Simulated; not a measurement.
**TiGeIr: one candidate of a structure search**

Aim: relax a trial structure of TiGeIr and see where it ends.

Computed with an electronic-structure code (DFT PBE, scalar-relativistic, plane waves, PAW, unless a step's input says otherwise).

**1. Starting point**

It takes space group P4/mmm (No. 123, tetragonal). The conventional cell has a = 3.523 Å, b = 3.523 Å, c = 4.744 Å, α = 90.00°, β = 90.00°, γ = 90.00°. Ti (site symmetry 4/mmm) is surrounded by 4 Ir at 2.49 Å. Around Ge (site symmetry 4/mmm) lie 2 Ir at 2.37 Å. Around Ir (site symmetry 4/mmm) lie 2 Ge at 2.37 Å and 4 Ti at 2.49 Å.

As a file:

```
Ti Ge Ir
1.0
     3.52328    0.00000    0.00000
     0.00000    3.52328    0.00000
     0.00000    0.00000    4.74393
Ti Ge Ir
1 1 1
Direct
  0.00000 0.00000 0.00000
  0.50000 0.50000 0.50000
  0.50000 0.50000 0.00000
```

The cell is invented: random cell by space group and Wyckoff sites (P4/mmm, No. 123). The dimensions are guesses.

**2. The guess as it stands, on a coarse mesh**

The input, input.yaml:

```yaml
crystal:
  lattice:
    - [3.52327815, 0.0, 0.0]
    - [0.0, 3.52327815, 0.0]
    - [0.0, 0.0, 4.74392716]
  atoms:
    - { symbol: Ti, position: [0.0, 0.0, 0.0] }
    - { symbol: Ge, position: [0.5, 0.5, 0.5] }
    - { symbol: Ir, position: [0.5, 0.5, 0.0] }
basis:
  ecutwfc: 420
kpoints:
  mp_grid: { grid: [6, 6, 4] }
hamiltonian:
  xc: pbe
scf:
  occupations: { method: gaussian, width: 0.1 }
  lower_state_search: "off"
output:
  forces: true
  stress: true
  eigenvalues: true
```

Command:

```bash
$ dft run input.yaml --threads 1 --pin off --max-ram 2560MiB --backend cpu --events-out ev --progress --plain --runs-dir out
```

The log of the run, cut to the lines that bear on the results:

```text
Warning: RAYON_NUM_THREADS=1 ignored (pool sized by the plan → 1); use --threads N
[...]
Pseudopotentials: kind: paw
Pseudopotential: Ti, paw, valence charge 12, recommended cutoff 420 eV (normal), Ti.paw
Pseudopotential: Ge, paw, valence charge 14, recommended cutoff 420 eV (normal), Ge.paw
Pseudopotential: Ir, paw, valence charge 17, recommended cutoff 420 eV (normal), Ir.paw
Functional definition: PBE
[...]
Crystal: 3 atoms, lattice volume = 58.889 Å³
Basis set: ecut = 420 eV, 1155 PW (Γ), exchange–correlation on 48×48×64 points (8 copies of the dense FFT grid, shifted against one another)
Bands: 26, of which v1, the nominal top of the filled ones, is band 22 counted from 1 (21 counted from 0)
Symmetry: 16 space group operations
Space group: P4/mmm (ITA 123), of the structure as read, at distance tolerance 3.9e-5 Å
k-points: 30 of 144
[...]
SCF iter   1: F=—  HF=-18729.889045 eV  |F-HF|=—  |Δ(HF+E_count)|=         —  Δρ=7.05e-3  dr2=1.25e-2  ethr=1.77e-3  ⟨swp⟩=4.8  Hψ=2712  notcnv=0
[...]
SCF iter   8: F=-18729.887699 eV  HF=-18729.887699 eV  |F-HF|=4.57e-9  |Δ(HF+E_count)|=   1.40e-7  Δρ=3.89e-6  dr2=7.14e-9  ethr=2.33e-10  ⟨swp⟩=5.0  Hψ=2574  notcnv=0
[...]
SCF converged after 8 iterations
Free energy (F): -18729.887699 eV
[...]
E sigma→0 (E₀):  -18729.880789 eV
Entropy (-TS):   -0.013819 eV (-4.606 meV/atom)
Fermi energy:    13.334902 eV
[...]
--- Forces (eV/Å), atoms counted from 1 ---
  atom   1  Ti    -0.00000000     0.00000000     0.00000000
  atom   2  Ge     0.00000000    -0.00000000    -0.00000000
  atom   3  Ir    -0.00000000    -0.00000000    -0.00000000
[...]
--- Stress (GPa, compression-positive) ---
        6.923949      -0.000000       0.000000
       -0.000000       6.923949       0.000000
        0.000000       0.000000       0.640572
  P = ⅓ Tr σ = 4.8295 GPa (48.295 kbar)
--- Band table (eV; the first three rows and the last of 30) ---
  k-point 0: bands = ["-79.0178", "-44.2808", "-36.1548", "-35.8979", "-35.8979", "-20.7100", "-20.4300", "-20.4300", "-11.6664", "-11.6489", "-11.5831", "-11.5383", "-11.5383", "2.5242", "7.5227", "7.9193", "8.7750", "10.1970", "10.1970", "10.8274", "13.0789", "14.8976", "14.8976", [...]
[...]
```

It took 3.3 s on 1 thread of Intel Xeon Platinum 8259CL at 2.50GHz (Skylake/Cascade Lake), shared host; peak memory 0.42 GiB.

From the probe: pressure 4.8 GPa, largest force 0.00 eV/Å, gap on this mesh none (metal). A guess like this is first relaxed loosely on the coarse mesh.

**3. A loose first relaxation**

input.yaml, as its differences from that of step 2:

```diff
@@ -22 +22,6 @@
   eigenvalues: true
+relax:
+  adjacent_minimum: "off"
+  f_tol: 0.04
+  max_steps: 70
+  cell: { stress_tol: 0.4 }
```

Command:

```bash
$ dft run input.yaml --threads 1 --pin off --max-ram 2560MiB --backend cpu --events-out ev --progress --plain --runs-dir out
```

The log of the run:

```text
Warning: RAYON_NUM_THREADS=1 ignored (pool sized by the plan → 1); use --threads N
Engine: dft, x86_64-unknown-linux-gnu
Pseudopotentials: kind: paw
Pseudopotential: Ti, paw, valence charge 12, recommended cutoff 420 eV (normal), Ti.paw
Pseudopotential: Ge, paw, valence charge 14, recommended cutoff 420 eV (normal), Ge.paw
Pseudopotential: Ir, paw, valence charge 17, recommended cutoff 420 eV (normal), Ir.paw
Functional definition: PBE
  parameter kappa = 0.804
  parameter beta = 0.06672455060314922
  exchange = pbe_x(kappa = kappa, mu = beta*pi^2/3)
  correlation = pbe_c(beta = beta)
Crystal: 3 atoms, lattice volume = 58.889 Å³
Basis set: ecut = 420 eV, 1155 PW (Γ), exchange–correlation on 48×48×64 points (8 copies of the dense FFT grid, shifted against one another)
Bands: 26, of which v1, the nominal top of the filled ones, is band 22 counted from 1 (21 counted from 0)
Symmetry: 16 space group operations
Space group: P4/mmm (ITA 123), of the structure as read, at distance tolerance 3.9e-5 Å
k-points: 30 of 144
Non-local potential: Ti, projectors of the file, l = 0: 3, l = 1: 2, l = 2: 3, l = 3: 1
Non-local potential: Ge, projectors of the file, l = 0: 2, l = 1: 2, l = 2: 3, l = 3: 1
Non-local potential: Ir, projectors of the file, l = 0: 3, l = 1: 2, l = 2: 2, l = 3: 1
PAW form: soft (Blöchl's): semilocal exchange-correlation on the pseudo side does not see the compensation charge
PAW one-centre angular grid: Ti, 590 points (default); XC on 64 Gauss nodes
PAW one-centre angular grid: Ge, 590 points (default); XC on 64 Gauss nodes
PAW one-centre angular grid: Ir, 590 points (default); XC on 64 Gauss nodes
Initial density: superposition of atomic densities (neutral atoms: chi_scale 0, normalization atom), corrected by the library's trained network
Initial wavefunctions: pseudopotential atomic-orbital guess
Functional: x = pbe(κ = 0.804, μ = 0.2195149727645171), c = pbe(β = 0.06672455060314922)
SCF iter   1: F=—  HF=-18729.889044 eV  |F-HF|=—  |Δ(HF+E_count)|=         —  Δρ=7.05e-3  dr2=1.25e-2  ethr=1.77e-3  ⟨swp⟩=4.8  Hψ=2713  notcnv=0
preconditioner: auto → Kerker (q_TF=auto, 2.589 Å⁻¹)  [metal: Δε(μ)=0.092 eV  Ē_g=12.950 eV  σ=0.100 eV  W_gap=0.47  n_scr=18 (ndim 8)  ℏωp=25.1 eV  f_vac=0.000  D(μ)=2.61/eV (n_scr^D=20)]
SCF iter   2: F=—  HF=-18729.887610 eV  |F-HF|=—  |Δ(HF+E_count)|=   1.43e-3  Δρ=3.81e-3  dr2=3.94e-3  ethr=2.91e-5  ⟨swp⟩=2.0  Hψ=1138  notcnv=0
SCF iter   3: F=—  HF=-18729.887605 eV  |F-HF|=—  |Δ(HF+E_count)|=   4.97e-6  Δρ=7.81e-4  dr2=4.41e-4  ethr=9.16e-6  ⟨swp⟩=2.4  Hψ=1277  notcnv=0
SCF iter   4: F=—  HF=-18729.887634 eV  |F-HF|=—  |Δ(HF+E_count)|=   2.84e-5  Δρ=2.40e-4  dr2=8.10e-5  ethr=1.02e-6  ⟨swp⟩=2.0  Hψ=882  notcnv=0
SCF iter   5: F=—  HF=-18729.887702 eV  |F-HF|=—  |Δ(HF+E_count)|=   6.89e-5  Δρ=1.09e-4  dr2=9.54e-6  ethr=1.88e-7  ⟨swp⟩=2.0  Hψ=1123  notcnv=0
SCF iter   6: F=—  HF=-18729.887699 eV  |F-HF|=—  |Δ(HF+E_count)|=   3.52e-6  Δρ=5.13e-5  dr2=1.52e-6  ethr=2.22e-8  ⟨swp⟩=2.0  Hψ=1151  notcnv=0
SCF iter   7: F=—  HF=-18729.887699 eV  |F-HF|=—  |Δ(HF+E_count)|=   3.54e-7  Δρ=1.88e-5  dr2=2.04e-7  ethr=3.53e-9  ⟨swp⟩=2.0  Hψ=1138  notcnv=0
SCF iter   8: F=-18729.887699 eV  HF=-18729.887699 eV  |F-HF|=4.58e-9  |Δ(HF+E_count)|=   1.40e-7  Δρ=3.89e-6  dr2=7.15e-9  ethr=2.33e-10  ⟨swp⟩=5.0  Hψ=2576  notcnv=0
SCF 1 converged in 8 iterations: F = -18729.887699 eV  dr2 = 7.15e-9
relax step   1: F+E_penalty+E_count = -18729.88769866 eV  Δ(F+E_penalty+E_count) = +0.000e0 eV  max|allowed force component| = 1.346e-28 eV/Å  Δτ_max = 0.0000 Å  P = +4.829 GPa  Ω = 58.889 Å³  (8 SCF iters, dr2 threshold 1.00e-7 eV, accepted)
Crystal: 3 atoms, lattice volume = 62.330 Å³
Basis set: ecut = 420 eV, 1207 PW (Γ), exchange–correlation on 48×48×64 points (8 copies of the dense FFT grid, shifted against one another)
Initial density: handed on by an earlier stage of this run
Initial wavefunctions: those handed on with the density
iter 1 solved again at ethr=1.29e-4 eV; its pass at ethr=3.10e-3 eV (dr2=5.56e-2 eV) is discarded
SCF iter   1: F=—  HF=-18729.944929 eV  |F-HF|=—  |Δ(HF+E_count)|=         —  Δρ=6.49e-3  dr2=5.64e-2  ethr=1.29e-4  ⟨swp⟩=1.0  Hψ=3763  notcnv=0
preconditioner: auto → Kerker (q_TF=auto, 2.565 Å⁻¹)  [metal: Δε(μ)=0.014 eV  Ē_g=4.937 eV  σ=0.100 eV  W_gap=0.08  n_scr=18 (ndim 8)  ℏωp=19.4 eV  f_vac=0.000  D(μ)=3.36/eV (n_scr^D=28)]
SCF iter   2: F=—  HF=-18729.940520 eV  |F-HF|=—  |Δ(HF+E_count)|=   4.41e-3  Δρ=3.29e-3  dr2=1.67e-2  ethr=1.29e-4  ⟨swp⟩=1.1  Hψ=784  notcnv=0
SCF iter   3: F=—  HF=-18729.938208 eV  |F-HF|=—  |Δ(HF+E_count)|=   2.31e-3  Δρ=5.48e-4  dr2=4.11e-4  ethr=3.89e-5  ⟨swp⟩=1.8  Hψ=853  notcnv=0
SCF iter   4: F=—  HF=-18729.938161 eV  |F-HF|=—  |Δ(HF+E_count)|=   4.74e-5  Δρ=2.17e-4  dr2=3.81e-5  ethr=9.56e-7  ⟨swp⟩=2.0  Hψ=1168  notcnv=0
SCF iter   5: F=—  HF=-18729.938271 eV  |F-HF|=—  |Δ(HF+E_count)|=   1.10e-4  Δρ=9.49e-5  dr2=9.42e-6  ethr=8.86e-8  ⟨swp⟩=2.0  Hψ=1130  notcnv=0
SCF iter   6: F=—  HF=-18729.938269 eV  |F-HF|=—  |Δ(HF+E_count)|=   1.98e-6  Δρ=3.32e-5  dr2=1.53e-6  ethr=2.19e-8  ⟨swp⟩=2.0  Hψ=1115  notcnv=0
SCF iter   7: F=-18729.938269 eV  HF=-18729.938269 eV  |F-HF|=3.59e-9  |Δ(HF+E_count)|=   1.90e-7  Δρ=1.12e-5  dr2=1.33e-7  ethr=6.98e-10  ⟨swp⟩=4.9  Hψ=2850  notcnv=0
SCF 2 converged in 7 iterations: F = -18729.938269 eV  dr2 = 1.33e-7
relax step   2: F+E_penalty+E_count = -18729.93826896 eV  Δ(F+E_penalty+E_count) = -5.057e-2 eV  max|allowed force component| = 8.152e-30 eV/Å  Δτ_max = 0.0000 Å  P = -1.823 GPa  Ω = 62.330 Å³  energy of the carried Pulay correction = -7.899e-4 eV  (7 SCF iters, dr2 threshold 3.00e-7 eV, accepted)
Crystal: 3 atoms, lattice volume = 61.533 Å³
Basis set: ecut = 420 eV, 1191 PW (Γ), exchange–correlation on 48×48×64 points (8 copies of the dense FFT grid, shifted against one another)
iter 1 solved again at ethr=5.67e-6 eV; its pass at ethr=3.10e-3 eV (dr2=2.44e-3 eV) is discarded
SCF iter   1: F=—  HF=-18729.944096 eV  |F-HF|=—  |Δ(HF+E_count)|=         —  Δρ=1.31e-3  dr2=2.46e-3  ethr=5.67e-6  ⟨swp⟩=1.3  Hψ=3648  notcnv=0
preconditioner: auto → Kerker (q_TF=auto, 2.570 Å⁻¹)  [metal: Δε(μ)=0.014 eV  Ē_g=4.967 eV  σ=0.100 eV  W_gap=0.08  n_scr=18 (ndim 8)  ℏωp=19.5 eV  f_vac=0.000  D(μ)=2.83/eV (n_scr^D=28)]
SCF iter   2: F=—  HF=-18729.943904 eV  |F-HF|=—  |Δ(HF+E_count)|=   1.92e-4  Δρ=6.73e-4  dr2=7.97e-4  ethr=5.67e-6  ⟨swp⟩=1.1  Hψ=783  notcnv=0
SCF iter   3: F=—  HF=-18729.943787 eV  |F-HF|=—  |Δ(HF+E_count)|=   1.17e-4  Δρ=1.28e-4  dr2=2.97e-5  ethr=1.85e-6  ⟨swp⟩=1.9  Hψ=877  notcnv=0
SCF iter   4: F=—  HF=-18729.943896 eV  |F-HF|=—  |Δ(HF+E_count)|=   1.09e-4  Δρ=5.52e-5  dr2=2.75e-6  ethr=6.92e-8  ⟨swp⟩=2.0  Hψ=1170  notcnv=0
SCF iter   5: F=—  HF=-18729.943895 eV  |F-HF|=—  |Δ(HF+E_count)|=   1.35e-6  Δρ=2.52e-5  dr2=6.47e-7  ethr=6.40e-9  ⟨swp⟩=2.0  Hψ=1108  notcnv=0
SCF iter   6: F=-18729.943895 eV  HF=-18729.943895 eV  |F-HF|=1.08e-8  |Δ(HF+E_count)|=   9.94e-8  Δρ=1.04e-5  dr2=1.01e-7  ethr=6.98e-10  ⟨swp⟩=4.0  Hψ=2437  notcnv=0
SCF 3 converged in 6 iterations: F = -18729.943895 eV  dr2 = 1.01e-7
relax step   3: F+E_penalty+E_count = -18729.94389455 eV  Δ(F+E_penalty+E_count) = -5.626e-3 eV  max|allowed force component| = 1.104e-29 eV/Å  Δτ_max = 0.0000 Å  P = -0.246 GPa  Ω = 61.533 Å³  energy of the carried Pulay correction = -6.031e-4 eV  (6 SCF iters, dr2 threshold 3.00e-7 eV, accepted)
Crystal: 3 atoms, lattice volume = 61.421 Å³
Basis set: ecut = 420 eV, 1175 PW (Γ), exchange–correlation on 48×48×64 points (8 copies of the dense FFT grid, shifted against one another)
iter 1 solved again at ethr=1.51e-7 eV; its pass at ethr=3.10e-3 eV (dr2=6.50e-5 eV) is discarded
SCF iter   1: F=—  HF=-18729.943950 eV  |F-HF|=—  |Δ(HF+E_count)|=         —  Δρ=2.10e-4  dr2=5.66e-5  ethr=1.51e-7  ⟨swp⟩=2.0  Hψ=3564  notcnv=0
preconditioner: auto → Kerker (q_TF=auto, 2.571 Å⁻¹)  [metal: Δε(μ)=0.009 eV  Ē_g=4.980 eV  σ=0.100 eV  W_gap=0.05  n_scr=18 (ndim 8)  ℏωp=19.5 eV  f_vac=0.000  D(μ)=2.91/eV (n_scr^D=28)]
SCF iter   2: F=—  HF=-18729.944055 eV  |F-HF|=—  |Δ(HF+E_count)|=   1.06e-4  Δρ=1.07e-4  dr2=1.82e-5  ethr=1.32e-7  ⟨swp⟩=1.2  Hψ=786  notcnv=0
SCF iter   3: F=—  HF=-18729.944053 eV  |F-HF|=—  |Δ(HF+E_count)|=   2.77e-6  Δρ=2.42e-5  dr2=1.21e-6  ethr=4.23e-8  ⟨swp⟩=1.9  Hψ=867  notcnv=0
iter 4 did not close the SCF: its close was put off for the readings that it lacked (scf_convergence_deferred on its scf_iter line)
SCF iter   4: F=-18729.944052 eV  HF=-18729.944052 eV  |F-HF|=1.61e-7  |Δ(HF+E_count)|=   2.06e-7  Δρ=1.25e-5  dr2=1.26e-7  ethr=2.81e-9  ⟨swp⟩=2.0  Hψ=1150  notcnv=0
iter 5 did not close the SCF: its close was put off for the readings that it lacked (scf_convergence_deferred on its scf_iter line)
SCF iter   5: F=-18729.944052 eV  HF=-18729.944052 eV  |F-HF|=8.19e-9  |Δ(HF+E_count)|=   5.27e-8  Δρ=5.30e-6  dr2=2.24e-8  ethr=2.93e-10  ⟨swp⟩=2.0  Hψ=1110  notcnv=0
SCF iter   6: F=-18729.944052 eV  HF=-18729.944052 eV  |F-HF|=1.67e-10  |Δ(HF+E_count)|=   1.05e-9  Δρ=2.11e-6  dr2=2.95e-9  ethr=5.21e-11  ⟨swp⟩=1.9  Hψ=2311  notcnv=0
SCF 4 converged in 6 iterations: F = -18729.944052 eV  dr2 = 2.95e-9
relax step   4: F+E_penalty+E_count = -18729.94405235 eV  Δ(F+E_penalty+E_count) = -1.578e-4 eV  max|allowed force component| = 1.262e-29 eV/Å  Δτ_max = 0.0000 Å  P = +0.010 GPa  Ω = 61.421 Å³  energy of the carried Pulay correction = -5.758e-4 eV  (6 SCF iters, dr2 threshold 3.00e-7 eV, accepted)
Basis set: ecut = 420 eV, 1175 PW (Γ), exchange–correlation on 50×50×64 points (8 copies of the dense FFT grid, shifted against one another)
Initial wavefunctions: pseudopotential atomic-orbital guess (no wavefunctions were taken with the density)
iter 1 solved again at ethr=1.49e-7 eV; its pass at ethr=3.10e-3 eV (dr2=6.40e-5 eV) is discarded
SCF iter   1: F=—  HF=-18729.941173 eV  |F-HF|=—  |Δ(HF+E_count)|=         —  Δρ=8.33e-4  dr2=1.07e-5  ethr=1.49e-7  ⟨swp⟩=3.0  Hψ=4766  notcnv=0
preconditioner: auto → Kerker (q_TF=auto, 2.571 Å⁻¹)  [metal: Δε(μ)=0.008 eV  Ē_g=4.981 eV  σ=0.100 eV  W_gap=0.04  n_scr=18 (ndim 8)  ℏωp=19.5 eV  f_vac=0.000  D(μ)=2.92/eV (n_scr^D=28)]
SCF iter   2: F=—  HF=-18729.943735 eV  |F-HF|=—  |Δ(HF+E_count)|=   2.56e-3  Δρ=4.23e-4  dr2=2.49e-6  ethr=2.50e-8  ⟨swp⟩=2.0  Hψ=1007  notcnv=0
SCF iter   3: F=—  HF=-18729.944567 eV  |F-HF|=—  |Δ(HF+E_count)|=   8.32e-4  Δρ=3.76e-5  dr2=3.86e-8  ethr=5.79e-9  ⟨swp⟩=2.0  Hψ=991  notcnv=0
SCF iter   4: F=—  HF=-18729.944574 eV  |F-HF|=—  |Δ(HF+E_count)|=   6.40e-6  Δρ=3.42e-6  dr2=7.39e-9  ethr=8.98e-11  ⟨swp⟩=2.0  Hψ=1255  notcnv=0
SCF iter   5: F=—  HF=-18729.944574 eV  |F-HF|=—  |Δ(HF+E_count)|=   6.72e-9  Δρ=1.49e-6  dr2=2.90e-9  ethr=1.72e-11  ⟨swp⟩=2.0  Hψ=1022  notcnv=0
SCF iter   6: F=-18729.944574 eV  HF=-18729.944574 eV  |F-HF|=2.15e-10  |Δ(HF+E_count)|=   1.77e-9  Δρ=6.93e-7  dr2=8.30e-10  ethr=4.47e-12  ⟨swp⟩=4.0  Hψ=2221  notcnv=0
SCF 5 converged in 6 iterations: F = -18729.944574 eV  dr2 = 8.30e-10
relax step   5: F+E_penalty+E_count = -18729.94457375 eV  Δ(F+E_penalty+E_count) = -5.214e-4 eV  max|allowed force component| = 2.695e-30 eV/Å  Δτ_max = 0.0000 Å  P = +0.009 GPa  Ω = 61.421 Å³  stress off target by 1.81e-2 GPa  SCF on the basis re-selected at this cell (its energy is not comparable with the rows above)  (6 SCF iters)
basis re-selected at this cell: Δ(F+E_penalty+E_count) = -5.214e-4 eV, ΔP = -0.001 GPa vs the last step (what re-selecting the basis moved, of the pressure what is left beyond the Pulay correction that the steps carried, after the strain that the cell walked since its last selection, with what the two solves' SCF thresholds leave and, on support functions, any second-order correction that the steps lacked; it is no measure of the basis error at this ecutwfc). The dense FFT grid was sized anew with the basis: this SCF ran on 25×25×32 points, the steps before it on 24×24×32, so part of this shift can come from that change (see relax.cell in the input reference). This SCF's stress stands 1.81e-2 GPa from its target on what of the cell is left free (relax.cell.stress_tol is 4.00e-1 GPa) and its largest allowed force component is 2.70e-30 eV/Å (relax.f_tol is 4.00e-2 eV/Å): within both
SCF converged after 6 iterations
Free energy (F): -18729.944574 eV
Harris-Foulkes:  -18729.944574 eV  (|F-HF|=2.15e-10)
Internal energy: -18729.929934 eV  (E = F + TS)
E sigma→0 (E₀):  -18729.937254 eV
Entropy (-TS):   -0.014640 eV (-4.880 meV/atom)
Fermi energy:    12.616092 eV
--- Per-component energies (eV) ---
  E_band       = -571.304063
  E_kinetic    = 1004.162131
  E_local      = -5292.967718  (includes V_loc(G=0)·N_el)
  E_nonlocal   = 499.647311
  E_hartree    = 2208.323977
  E_xc         = -439.660555
  E_vxc        = -484.751560  (∫ρ·V_xc dr)
  E_paw        = -12290.125787  (= ΣΔE_a)
  E_vpaw       = -714.044081  (= ΣTr[D̂ρ^β])
  E_aug_tail   = 0.000510  (compensation charges beyond the density's cutoff)
  E_ewald      = -4419.309802
  E_smearing   = -0.014640  (= −TS)
  E_closure    = -0.000000  (closes the sum)
  Σ components = -18729.944574   (vs F -18729.944574, Δ=0.00e0)
--- Forces (eV/Å), atoms counted from 1 ---
  atom   1  Ti    -0.00000000    -0.00000000     0.00000000
  atom   2  Ge     0.00000000    -0.00000000     0.00000000
  atom   3  Ir     0.00000000     0.00000000     0.00000000
  max |Σ_I F_I| component: 6.21e-30 eV/Å
--- Stress (GPa, compression-positive) ---
        0.018064       0.000000       0.000000
        0.000000       0.018064       0.000000
        0.000000       0.000000      -0.009493
  P = ⅓ Tr σ = 0.0089 GPa (0.089 kbar)
--- Band table (eV; the first three rows and the last of 30) ---
  k-point 0: bands = ["-79.6663", "-45.0697", "-36.8228", "-36.5068", "-36.5068", "-21.4887", "-21.2085", "-21.2085", "-12.3536", "-12.3406", "-12.2685", "-12.2235", "-12.2235", "1.9770", "7.0554", "7.6462", "8.3844", "9.6212", "9.6212", "10.3477", "12.3394", "14.0297", "14.0297", "14.0995", "14.0995", "14.3471"]
  k-point 1: bands = ["-79.6663", "-45.0697", "-36.8252", "-36.5068", "-36.5068", "-21.4894", "-21.2085", "-21.2085", "-12.3536", "-12.3405", "-12.2467", "-12.2213", "-12.2213", "2.4796", "6.7503", "7.6633", "8.2666", "8.3863", "9.3236", "9.3236", "13.0462", "14.0026", "14.0026", "15.0781", "15.0781", "15.2522"]
  k-point 2: bands = ["-79.6663", "-45.0697", "-36.8276", "-36.5069", "-36.5069", "-21.4900", "-21.2085", "-21.2085", "-12.3536", "-12.3405", "-12.2249", "-12.2192", "-12.2192", "3.3546", "5.5493", "7.5943", "7.6805", "8.3882", "9.0793", "9.0793", "13.4271", "13.9818", "13.9818", "15.2544", "16.5149", "16.5149"]
  k-point 29: bands = ["-79.6657", "-45.0653", "-36.8250", "-36.5244", "-36.5244", "-21.4840", "-21.2360", "-21.2360", "-12.3486", "-12.3324", "-12.2233", "-12.2233", "-12.2177", "5.4090", "7.2151", "7.5733", "7.5733", "8.5499", "9.1178", "11.2259", "13.3944", "13.3944", "13.4447", "13.6094", "13.6094", "14.0341"]
--- Relaxed structure (4 steps of the walk, 4 accepted, 1 SCFs on fresh bases) ---
  F+E_penalty+E_count = -18729.94457375 eV   max|allowed force component| = 2.695e-30 eV/Å   (the final SCF, on the basis selected at the relaxed cell)
  cell:  # Å, volume = 61.4214 Å³
    - [3.6062270450884486, -2.1038468308909995e-33, -7.630532547273056e-33]
    - [-1.3625950977273312e-33, 3.6062270450884486, -2.267358242618279e-33]
    - [-1.0039312948956957e-32, -3.0528904874021155e-33, 4.722955322159784]
  atoms:
    - { symbol: Ti, position: [-6.897685350924587e-35, -9.839422719654336e-34, -1.6868173435609191e-34] }
    - { symbol: Ge, position: [0.5, 0.5, 0.49999999999999994] }
    - { symbol: Ir, position: [0.5, 0.5, 8.648176665827842e-35] }
```

It took 19 s on 1 thread of Intel Xeon Platinum 8259CL at 2.50GHz (Skylake/Cascade Lake), shared host; peak memory 0.45 GiB.

Relaxation path:

```csv
step,energy from step 1 (eV/cell),largest force component (eV/Å),pressure (GPa),volume (Å³)
1,0.0000,0.0000,4.83,58.89
2,-0.0506,0.0000,-1.82,62.33
3,-0.0562,0.0000,-0.25,61.53
4,-0.0564,0.0000,0.01,61.42
5,-0.0569,0.0000,0.01,61.42
```

Step 1 is the start. Step 5 repeats the geometry before it on a plane-wave basis chosen anew for that cell, so its energy need not be comparable with the rows above.

|  | before | after | change |
| --- | --- | --- | --- |
| a (Å) | 3.523 | 3.606 | +2.4 % |
| b (Å) | 3.523 | 3.606 | +2.4 % |
| c (Å) | 4.744 | 4.723 | -0.4 % |
| volume (Å³/atom) | 19.63 | 20.47 | +4.3 % |
| shortest distance (Å) | 2.372 | 2.361 | -0.4 % |
| space group (0.01 Å) | P4/mmm | P4/mmm | same |

The run keeps the 16 symmetry operations of the start, so it could not have lowered the symmetry.

(Part 1 of 2 ends here.)
